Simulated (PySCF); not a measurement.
# Fr2: spin, charge, geometry and surroundings

One physical setting of the base script is moved in each run, with the edits that it forces.

Method: each script names its method and basis; program: PySCF 2.14.0.

3 further runs of the same task are left out: 3 that didn't finish.

## Step 1: Where the work starts

Fr2: 2 atoms, charge 0, spin multiplicity 1.

No contacts short enough for the rule that draws bonds.

## Step 2: The base run

Contents of input.py:

```python
from pyscf import gto, scf, tdscf

mol = gto.M(
    atom='Fr 0 0 0; Fr 0 0 3.969',
    basis='crenbl',
    ecp={'Fr': 'crenbl'},
    charge=0,
    spin=0,
    verbose=3,
)
mf = scf.RHF(mol)
mf.kernel()
td = tdscf.TDA(mf)
td.nstates = 6
td.kernel()
td.analyze(verbose=3)
mf.dip_moment()
print('orbital energies (hartree):', mf.mo_energy[..., max(0, mol.nelec[1]-3):mol.nelec[0]+3].round(4))
```

On the command line:

```bash
python input.py
```

The log of this run is left out.

In short: E(SCF) = -37.864822 Eh, μ = 0.00 D, excitations 1.58, 1.85, 1.85, 2.03, 2.21 eV.

The bond length is a typed value, not an optimised one.

## Step 3: Electric field 0.2 a.u.

Variant 1 changes electric field: none → 0.2 a.u.

Edit input.py of step 2 so:

```diff
@@ -11,2 +11,7 @@
 mf = scf.RHF(mol)
+field = 0.2  # electric field along z, atomic units
+h = mf.get_hcore() + field*mol.intor('int1e_r')[2]
+mf.get_hcore = lambda *args: h
+e_nuc = mol.energy_nuc() - field*mol.atom_charges() @ mol.atom_coords()[:, 2]
+mf.energy_nuc = lambda *args: e_nuc
 mf.kernel()
```

On the command line:

```bash
python input.py
```

The program printed:

```text
converged SCF energy = -46.1247376201672
Excitation energies (eV)
[3.94447752 6.9098709  7.31519488 7.329394   8.34670926 8.35921374]

** Singlet excitation energies and oscillator strengths **
Excited State   1:      3.94448 eV    314.32 nm  f=0.0000
Excited State   2:      6.90987 eV    179.43 nm  f=0.0009
Excited State   3:      7.31519 eV    169.49 nm  f=0.1040
Excited State   4:      7.32939 eV    169.16 nm  f=0.1047
Excited State   5:      8.34671 eV    148.54 nm  f=1.5957
Excited State   6:      8.35921 eV    148.32 nm  f=1.5992
Dipole moment(X, Y, Z, Debye):  0.00000, -0.00000, 184.60765
orbital energies (hartree): [-0.7216 -0.7211 -0.5303 -0.3045 -0.2089 -0.1997]
```

Wall time 5.3 s (1 thread, shared host).

The electric field (0.2 a.u.) was meant as a poor choice, so the numbers below may not describe Fr2 as the base run means it. This run: E(SCF) = -46.124738 Eh, μ = 184.61 D, excitations 3.94, 6.91, 7.32, 7.33, 8.35 eV.

The absorption lines that the run found.

excitation energy (eV) (relative intensity): 7.32 (7), 7.33 (7), 8.35 (100), 8.36 (100)

## Step 4: Bond 4.445 Å

Variant 2 changes bond length: 3.969 Å → 4.445 Å.

Edit input.py of step 2 so:

```diff
@@ -3,3 +3,3 @@
 mol = gto.M(
-    atom='Fr 0 0 0; Fr 0 0 3.969',
+    atom='Fr 0 0 0; Fr 0 0 4.445',
     basis='crenbl',
```

On the command line:

```bash
python input.py
```

The program printed:

```text
converged SCF energy = -37.8726266180532
Excitation energies (eV)
[1.51384343 1.82398578 1.82398578 2.04354085 2.14934518 2.14934518]

** Singlet excitation energies and oscillator strengths **
Excited State   1:      1.51384 eV    819.00 nm  f=1.3961
Excited State   2:      1.82399 eV    679.74 nm  f=0.9560
Excited State   3:      1.82399 eV    679.74 nm  f=0.9560
Excited State   4:      2.04354 eV    606.71 nm  f=0.0000
Excited State   5:      2.14935 eV    576.85 nm  f=0.0000
Excited State   6:      2.14935 eV    576.85 nm  f=0.0000
Dipole moment(X, Y, Z, Debye): -0.00000,  0.00000,  0.00000
orbital energies (hartree): [-0.6145 -0.6094 -0.1178  0.0055  0.0296  0.0296]
```

Wall time 3.8 s (1 thread, shared host).

This run: E(SCF) = -37.872627 Eh (-0.2124 eV from the base), μ = 0.00 D, excitations 1.51, 1.82, 1.82, 2.04, 2.15 eV.

The absorption lines that the run found.

excitation energy (eV) (relative intensity): 1.51 (73), 1.82 (100)

## Step 5: Quintet (UHF)

Variant 3 changes spin (2S): 0 → 4; SCF type: RHF → UHF.

Contents of input.py:

```python
from pyscf import gto, scf, tdscf

mol = gto.M(
    atom='Fr 0 0 0; Fr 0 0 3.969',
    basis='crenbl',
    ecp={'Fr': 'crenbl'},
    charge=0,
    spin=4,
    verbose=3,
)
mf = scf.UHF(mol)
mf.kernel()
td = tdscf.TDA(mf)
td.nstates = 6
td.kernel()
td.analyze(verbose=3)
mf.dip_moment()
print('orbital energies (hartree):', [e[max(0, n-3):n+3].round(4) for e, n in zip(mf.mo_energy, mol.nelec)])
```

On the command line:

```bash
python input.py
```

The program printed:

```text
[lines on the frontier levels of each cycle are left out]
converged SCF energy = -37.3945044193141  <S^2> = 6.0078784  2S+1 = 5.0031504
Excitation energies (eV)
[0.05305568 0.44529668 0.59390656 0.6171142  0.67598963 0.74548078]

** Excitation energies and oscillator strengths **
Excited State   1:      0.05306 eV  23368.70 nm  f=0.0000
Excited State   2:      0.44530 eV   2784.31 nm  f=0.0002
Excited State   3:      0.59391 eV   2087.60 nm  f=0.0000
Excited State   4:      0.61711 eV   2009.10 nm  f=0.0000
Excited State   5:      0.67599 eV   1834.11 nm  f=0.0001
Excited State   6:      0.74548 eV   1663.14 nm  f=0.0279
Dipole moment(X, Y, Z, Debye):  0.00000,  0.00000, -0.00000
orbital energies (hartree): [array([-0.2066, -0.1329, -0.1317,  0.0037,  0.0044,  0.0271]), array([-0.6802, -0.6757, -0.5931, -0.4054, -0.0015,  0.022 ])]
```

Wall time 14 s (1 thread, shared host).

This run: E(SCF) = -37.394504 Eh (+12.7980 eV from the base), ⟨S²⟩ = 6.008, μ = 0.00 D, excitations 0.05, 0.45, 0.59, 0.62, 0.68 eV.

This is not the lowest spin state: the same input with spin=0 ends 12.80 eV lower.

The absorption lines that the run found.

```json
{"excitation energy (eV)": "0.45", "relative intensity": "1"}
{"excitation energy (eV)": "0.75", "relative intensity": "100"}
```

## Step 6: Bond 5.954 Å

Variant 4 changes bond length: 3.969 Å → 5.954 Å.

Edit input.py of step 2 so:

```diff
@@ -3,3 +3,3 @@
 mol = gto.M(
-    atom='Fr 0 0 0; Fr 0 0 3.969',
+    atom='Fr 0 0 0; Fr 0 0 5.954',
     basis='crenbl',
```

On the command line:

```bash
python input.py
```

The program printed:

```text
converged SCF energy = -37.8701122998205
Excitation energies (eV)
[1.28437992 1.67775062 1.67775062 1.80452969 1.88419129 1.88419129]

** Singlet excitation energies and oscillator strengths **
Excited State   1:      1.28438 eV    965.32 nm  f=1.6852
Excited State   2:      1.67775 eV    738.99 nm  f=0.8997
Excited State   3:      1.67775 eV    738.99 nm  f=0.8997
Excited State   4:      1.80453 eV    687.07 nm  f=0.0000
Excited State   5:      1.88419 eV    658.02 nm  f=0.0000
Excited State   6:      1.88419 eV    658.02 nm  f=0.0000
Dipole moment(X, Y, Z, Debye): -0.00000, -0.00000, -0.00000
orbital energies (hartree): [-0.6152 -0.6138 -0.1054 -0.0022  0.033   0.033 ]
```

It took 3.7 s on 1 thread, shared host.

Result: E(SCF) = -37.870112 Eh (-0.1440 eV from the base), μ = 0.00 D, excitations 1.28, 1.68, 1.68, 1.80, 1.88 eV.

On a stretched bond a closed-shell solution can lie well above a spin-broken one, which wasn't sought.

The absorption lines that the run found.

```csv
excitation energy (eV),relative intensity
1.28,94
1.68,100
```

## Step 7: Side by side

```tsv
run	E(SCF) (hartree)	from base (eV)	after the SCF
base	-37.864822	0	lowest root found 1.58 eV
electric field 0.2 a.u. (poor choice)	-46.124738	not comparable	lowest root found 3.94 eV
bond 4.445 Å	-37.872627	-0.2124	lowest root found 1.51 eV
quintet (UHF)	-37.394504	+12.7980	lowest root found 0.05 eV
bond 5.954 Å	-37.870112	-0.1440	lowest root found 1.28 eV
```

**Reading.** The largest comparable shift of the SCF energy, +12.798 eV, comes with the run “quintet (UHF)”. The quintet solution found lies 12.80 eV above the base singlet at this geometry and level. The dearest run is “quintet (UHF)”, at 14 s against 3.9 s. Rows marked «poor choice» come from settings spoiled on purpose.
